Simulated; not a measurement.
Crystal: WAu.

```
W Au
1.0
     0.00000    2.74798    2.74798
     2.74798    0.00000    2.74798
     2.74798    2.74798    0.00000
W Au
1 1
Direct
  0.00000 0.00000 0.00000
  0.75000 0.75000 0.75000
```

The cell was built by a generator and needn't be a form met in nature.

* Program: an electronic-structure code
* Task: relaxation of cell and atoms
* Functional: PBE
* Dispersion: D4
* Potentials or basis: built-in PAW
* Cutoff: 420 eV (not typed: the program's choice for these potentials)
* k mesh: 8 × 8 × 8
* Occupations: fermi-dirac, width 0.05 eV
* Spin: no spin polarisation

At the start: volume 20.75 Å³/atom.

Where does the relaxation end?

It ends after 4 steps and the volume is 23.96 Å³/atom (+15.5 %); space group F-43m (No. 216, to 0.05 Å).

The path:
| step | energy change (eV) | largest force (eV/Å) | volume (Å³) |
| --- | --- | --- | --- |
| 1 | 0.0000 | 0.0000 | 41.50 |
| 2 | -0.4885 | 0.0000 | 47.87 |
| 3 | -0.4885 | 0.0000 | 47.92 |
| 4 | -0.4908 | 0.0000 | 47.92 |

Final structure:
```
W Au
1.0
     0.00000    2.88281    2.88281
     2.88281    0.00000    2.88281
     2.88281    2.88281    0.00000
W Au
1 1
Direct
  0.00000 0.00000 0.00000
  0.75000 0.75000 0.75000
```

Caveat: the volume moved by over 15 %; the plane-wave basis is chosen anew once the cell has moved, so the energies of steps on either side of that aren't comparable; pairwise dispersion overbinds metals, which lowers pressure and volume.

Run time: the PBE+D4 cell relaxation behind this (2 atoms in its input) took 7.1 s (wall time) on 2 threads of Arm Neoverse V1, with a peak memory of 0.35 GiB. The command was `dft run input.yaml --threads 2 --pin off --max-ram 5632MiB --backend cpu --events-out ev --progress --plain --runs-dir out`. The host was shared with other jobs. The program was a development build.
